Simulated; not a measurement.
# TiC3: one candidate structure, part 2 of 2

Where does TiC3 go from the start given, Cu3Au (L1_2) type (Pm-3m, No. 221)?

DFT r2SCAN, scalar-relativistic, plane waves, PAW.

## 4. The relaxation

The input, input.yaml:

```yaml
crystal:
  lattice:
    - [3.2001777247, 0.0, 0.0]
    - [0.0, 3.2001777247, 0.0]
    - [0.0, 0.0, 3.2001777247]
  atoms:
    - { symbol: Ti, position: [0.0, 0.0, 0.0] }
    - { symbol: C, position: [0.0, 0.5, 0.5] }
    - { symbol: C, position: [0.5, 0.0, 0.5] }
    - { symbol: C, position: [0.5, 0.5, 0.0] }
basis:
  ecutwfc: 500
kpoints:
  mp_grid: { grid: [14, 14, 14] }
hamiltonian:
  xc: r2scan
scf:
  occupations: { method: gaussian, width: 0.1 }
output:
  forces: true
  stress: true
  eigenvalues: true
relax:
  adjacent_minimum: "off"
  f_tol: 0.01
  max_steps: 80
  cell: { stress_tol: 0.05 }
```

Started as:

```
$ dft run input.yaml --threads 1 --pin off --max-ram 2560MiB --backend cpu --events-out ev --progress --plain --runs-dir out
```

Log, cut to the lines that bear on the results:

```text
Warning: RAYON_NUM_THREADS=1 ignored (pool sized by the plan → 1); use --threads N
[...]
Pseudopotentials: kind: paw
Pseudopotential: Ti, paw, valence charge 12, recommended cutoff 500 eV (meta_gga), Ti.paw
Pseudopotential: C, paw, valence charge 4, recommended cutoff 500 eV (meta_gga), C.paw
Functional definition: r2SCAN
[...]
Crystal: 4 atoms, lattice volume = 32.773 Å³
Basis set: ecut = 500 eV, 847 PW (Γ), exchange–correlation on 96×96×96 points (64 copies of the dense FFT grid, shifted against one another)
Bands: 16, of which v1, the nominal top of the filled ones, is band 12 counted from 1 (11 counted from 0)
Symmetry: 48 space group operations
Space group: Pm-3m (ITA 221), of the structure as read, at distance tolerance 3.2e-5 Å
k-points: 120 of 2744
[...]
  P = ⅓ Tr σ = 0.0332 GPa (0.332 kbar)
--- Band table (eV; the first three rows and the last of 120) ---
  k-point 0: bands = ["-45.3498", "-20.5167", "-20.5167", "-20.5167", "-3.1356", "6.4049", "6.4049", "9.1731", "9.1731", "9.1731", "15.5544", "15.5544", "15.5544", "15.6751", "15.6751", "15.6751"]
[...]
--- Relaxed structure (2 steps of the walk, 2 accepted, 1 SCFs on fresh bases) ---
  F+E_penalty+E_count = -3251.57955530 eV   max|allowed force component| = 1.298e-30 eV/Å   (the final SCF, on the basis selected at the relaxed cell)
  cell:  # Å, volume = 32.7842 Å³
    - [3.200525940664802, -8.024708101613482e-36, -8.024708101613482e-36]
    - [-8.024708101613482e-36, 3.200525940664802, -5.0154425635084264e-37]
    - [-8.024708101613482e-36, -5.0154425635084264e-37, 3.200525940664802]
  atoms:
    - { symbol: Ti, position: [2.3508581374079455e-36, -7.83619379135982e-38, 3.134477516543927e-37] }
    - { symbol: C, position: [1.0970671307903751e-36, 0.5, 0.5] }
    - { symbol: C, position: [0.5, 8.619813170495799e-37, 0.5] }
    - { symbol: C, position: [0.5, 0.5, -9.403432549631783e-37] }
```

Run time: 30 s. Hardware: 1 thread of AMD EPYC 7R43 (Zen 3), shared host; peak memory 0.49 GiB.

Step by step:

| step | E - E(step 1) (eV/cell) | largest force component (eV/Å) | pressure (GPa) | volume (Å³) |
| --- | --- | --- | --- | --- |
| 1 | 0.0000 | 0.0000 | 0.11 | 32.77 |
| 2 | 0.0000 | 0.0000 | 0.03 | 32.78 |
| 3 | 0.0000 | 0.0000 | 0.03 | 32.78 |

Step 1 is the start. Step 3 repeats the geometry before it on a plane-wave basis chosen anew for that cell, so its energy need not be comparable with the rows above.

|  | before | after | change |
| --- | --- | --- | --- |
| a (Å) | 3.200 | 3.201 | 0.0 % |
| b (Å) | 3.200 | 3.201 | 0.0 % |
| c (Å) | 3.200 | 3.201 | 0.0 % |
| volume (Å³/atom) | 8.19 | 8.20 | 0.0 % |
| shortest distance (Å) | 2.263 | 2.263 | 0.0 % |
| space group (0.01 Å) | Pm-3m | Pm-3m | same |

Forces and stress were held to the start's 48 operations: a distortion of lower symmetry was not tested.

## 5. Results

The summary covers parts 1 to 2. Changes of volume or cell count from the first structure of part 1.

Formation energies count from the elements, computed with the same settings in runs not shown here.

| quantity | value |
| --- | --- |
| cell | a = 3.201 Å, b = 3.201 Å, c = 3.201 Å, α = 90.00°, β = 90.00°, γ = 90.00° |
| space group | Pm-3m (No. 221) |
| volume | 8.20 Å³/atom |
| gap on the mesh | none (metal) |
| formation energy from the elements | +1.950 eV/atom |

In words: The space group stayed Pm-3m, and from the first guess the volume went from 9.10 to 8.20 Å³/atom. The formation energy of +1.95 eV/atom is positive, so the elements lie lower than this structure; another structure of the compound can lie lower.
